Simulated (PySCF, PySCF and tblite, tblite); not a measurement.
# C7H12FO+: a path driven as rotation about a bond, and NMR exchange, part 3 of 3

PySCF and tblite. Atoms count from 0.

## 14. Single-point energy, minimum 1: PBE0/pcSseg-1

What the job is given:

```
{"job": {"kind": "sp", "xc": "PBE0", "basis": "pcSseg-1", "scf": {"guess": "huckel", "damp": 0.2}, "pop": false}, "charge": 1, "multiplicity": 1}
C     -0.646472     0.415169    -1.971973
C     -0.437878     0.026256    -0.699910
C     -1.156424     0.584762     0.412779
C     -0.613708     0.462712     1.744439
C     -2.430587     1.266413     0.231234
C      0.679407    -0.973041    -0.405301
F      0.190471    -1.935261     0.470521
O      1.732207    -0.311187     0.159123
C      2.955733    -1.048669     0.207196
H     -1.354116     1.183280    -2.238125
H     -0.062927     0.008896    -2.782580
H     -1.119132     1.086374     2.477170
H      0.472371     0.603664     1.750557
H     -0.717284    -0.589371     2.054753
H     -3.089824     1.085734     1.082062
H     -2.940428     1.028993    -0.697478
H     -2.241637     2.347439     0.253914
H      0.955611    -1.532345    -1.314591
H      2.842464    -1.944906     0.819798
H      3.683281    -0.378368     0.656226
H      3.276579    -1.325720    -0.799304
```

Standard output:

```text
damping 0.20 in the first 6 cycles
final grid: 165736 points
cycle   1  E = -434.5804898606  dE =  8.834e+00  |g| = 7.133e+00  |ddm| = 7.840e+00
cycle   2  E = -384.7617131240  dE =  4.982e+01  |g| = 1.136e+01  |ddm| = 4.194e+01
cycle   3  E = -260.3555650260  dE =  1.244e+02  |g| = 1.845e+01  |ddm| = 5.807e+01
cycle   4  E = -251.9803739243  dE =  8.375e+00  |g| = 2.093e+01  |ddm| = 5.079e+01
cycle   5  E = -227.1413306799  dE =  2.484e+01  |g| = 1.685e+01  |ddm| = 4.221e+01
cycle   6  E = -18.1410613320  dE =  2.090e+02  |g| = 2.630e+01  |ddm| = 4.120e+01
cycle   7  E = 109.2695235083  dE =  1.274e+02  |g| = 2.884e+01  |ddm| = 3.220e+01
cycle   8  E = -308.6627556818  dE = -4.179e+02  |g| = 1.792e+01  |ddm| = 5.952e+01
cycle   9  E = -401.7528274318  dE = -9.309e+01  |g| = 9.698e+00  |ddm| = 6.245e+01
cycle  10  E = -391.1062646685  dE =  1.065e+01  |g| = 1.187e+01  |ddm| = 4.271e+01
cycle  11  E = -433.6304396297  dE = -4.252e+01  |g| = 5.217e+00  |ddm| = 2.567e+01
cycle  12  E = -402.2774514779  dE =  3.135e+01  |g| = 1.026e+01  |ddm| = 2.942e+01
cycle  13  E = -445.3072679035  dE = -4.303e+01  |g| = 2.499e+00  |ddm| = 2.638e+01
cycle  14  E = -447.4074255181  dE = -2.100e+00  |g| = 1.771e+00  |ddm| = 4.110e+00
cycle  15  E = -448.0810487432  dE = -6.736e-01  |g| = 5.853e-01  |ddm| = 1.940e+00
cycle  16  E = -448.1347938609  dE = -5.375e-02  |g| = 2.702e-01  |ddm| = 4.605e-01
cycle  17  E = -448.1492211748  dE = -1.443e-02  |g| = 1.608e-01  |ddm| = 3.247e-01
cycle  18  E = -448.1543300033  dE = -5.109e-03  |g| = 5.281e-02  |ddm| = 1.658e-01
cycle  19  E = -448.1548443978  dE = -5.144e-04  |g| = 1.952e-02  |ddm| = 5.038e-02
cycle  20  E = -448.1549282970  dE = -8.390e-05  |g| = 6.139e-03  |ddm| = 2.159e-02
cycle  21  E = -448.1549369195  dE = -8.623e-06  |g| = 1.027e-03  |ddm| = 6.869e-03
cycle  22  E = -448.1549371285  dE = -2.090e-07  |g| = 4.235e-04  |ddm| = 1.356e-03
cycle  23  E = -448.1549371687  dE = -4.026e-08  |g| = 1.412e-04  |ddm| = 4.950e-04
cycle  24  E = -448.1549371733  dE = -4.534e-09  |g| = 4.571e-05  |ddm| = 1.572e-04
cycle  25  E = -448.1549371737  dE = -4.336e-10  |g| = 2.498e-05  |ddm| = 5.865e-05
converged SCF energy = -448.1549371737
```

It took 38 s on 1 thread of Arm Neoverse V1, shared host; peak memory 0.83 GiB.

In short: HOMO -12.35 eV, LUMO -8.55 eV.

## 15. Second level: PBE0/pcSseg-1 + D3(BJ)

What the job is given:

```
{"job": {"smiles": "C=C([C+](C)C)C(F)OC", "charge": 1, "mult": 1, "motion": "rotation", "what": "allyl or dienyl ion", "atoms": [1, 2], "drives": [{"terms": [["t", [0, 1, 2, 3], 0.25], ["t", [0, 1, 2, 4], 0.25], ["t", [5, 1, 2, 3], 0.25], ["t", [5, 1, 2, 4], 0.25]], "by": 180, "n": 12}], "study": "path", "level": {"kind": "nmr", "xc": "PBE0", "basis": "pcSseg-1", "wide": true, "scf": {"guess": "huckel", "damp": 0.2}}, "fields": [80, 400, 700], "first": 0, "seed": 738, "kind": "pathvar"}, "charge": 1, "multiplicity": 1}
C     -1.083918    -0.118624    -1.957209
C     -0.514642    -0.102118    -0.738173
C     -1.097877     0.582658     0.383715
C     -0.749745     0.168915     1.720321
C     -2.011355     1.701241     0.201766
C      0.753177    -0.919370    -0.494413
F      0.384679    -2.074515     0.186927
O      1.646509    -0.201290     0.249169
C      2.949267    -0.781517     0.352372
H     -2.017606     0.375914    -2.169940
H     -0.654660    -0.686216    -2.767270
H     -1.271448     0.714615     2.500868
H      0.343260     0.294204     1.819134
H     -0.859588    -0.912878     1.854088
H     -3.018521     1.378215     0.492723
H     -2.042483     2.100021    -0.807001
H     -1.774267     2.498423     0.910475
H      1.177295    -1.269404    -1.450072
H      2.900516    -1.757541     0.838443
H      3.531089    -0.091186     0.956694
H      3.401398    -0.882605    -0.636345
```

Standard output:

```text
stationary points (kcal/mol above the start)
  n  kind          group   xTB      DFT    lowest mode
  0  minimum      C1       0.00     0.00      55.1
  1  saddle       C1       0.42    -0.54     -68.3
  2  intermediate C1       0.11     0.03      52.3
  3  saddle       C1       3.56     7.37     -48.0
  4  minimum      C1      -0.00     0.00      54.1

GFN2-xTB energies: T/K, barrier G, reaction G (kcal/mol), k forward, k back (1/s)
 150.00     3.06    -0.01   2.19e+08   2.15e+08
 200.00     3.10    -0.01   3.39e+09   3.33e+09
 250.00     3.15    -0.01   1.81e+10   1.79e+10
 298.15     3.21    -0.01   5.44e+10   5.38e+10
 350.00     3.27    -0.01   1.27e+11   1.26e+11
 400.00     3.34    -0.01   2.35e+11   2.33e+11
 500.00     3.50    -0.00   5.53e+11    5.5e+11

PBE0/pcSseg-1 + D3(BJ) energies: T/K, barrier G, reaction G (kcal/mol), k forward, k back (1/s)
 150.00     6.87    -0.01        622        611
 200.00     6.91    -0.01   2.35e+05   2.31e+05
 250.00     6.96    -0.01   8.59e+06   8.48e+06
 298.15     7.01    -0.01   8.97e+07   8.87e+07
 350.00     7.08    -0.01   5.54e+08   5.49e+08
 400.00     7.15    -0.01   2.07e+09   2.06e+09
 500.00     7.30    -0.00   1.34e+10   1.33e+10
```

It took 5.2 min on 1 thread of Arm Neoverse V1, shared host; peak memory 0.99 GiB. This counts the runs that the step sums up.

Barriers by level (kcal/mol; entropies in cal/(mol K)). Zero-point and thermal terms come from xTB in every row. ΔG‡ leaves symmetry out; the rate counts equivalent paths (a factor of 2) and all 2 saddles; effective ΔG‡, where given, is the barrier that would give that rate by Eyring's equation alone:

```
                 level   ΔE‡  with zero-point   ΔH‡   ΔS‡  ΔG‡ (298 K)  ΔE of reaction  k at 298 K (1/s)  effective ΔG‡
              GFN2-xTB  3.56             2.94  2.62  -2.0         3.21            0.00           5.4e+10           2.81
PBE0/pcSseg-1 + D3(BJ)  7.37             6.75  6.43  -2.0         7.01            0.00             9e+07           6.60
```

## 16. What came out

What follows sums up all 3 parts.

```
                        quantity                              value
barrier (PBE0/pcSseg-1 + D3(BJ))   ΔE‡ 7.4, ΔG‡(298 K) 7.0 kcal/mol
              barrier (GFN2-xTB)                   ΔE‡ 3.6 kcal/mol
                   rate at 298 K                          9e+07 s⁻¹
                 end of the path  the start, renumbered or mirrored
           coalescence of ¹³C C3                   159 K at 700 MHz
```

In words: DFT puts the top 7.4 kcal/mol above the start (xTB: 3.6); the rate from the DFT barrier is 9e+07 s⁻¹ at 298 K. An error of 1.4 kcal/mol changes that rate tenfold. The ¹³C lines of C3 and its partners, 1056 Hz apart at 700 MHz, merge at 159 K, so by this path alone the exchange at 298 K is fast for them; other paths were not followed.
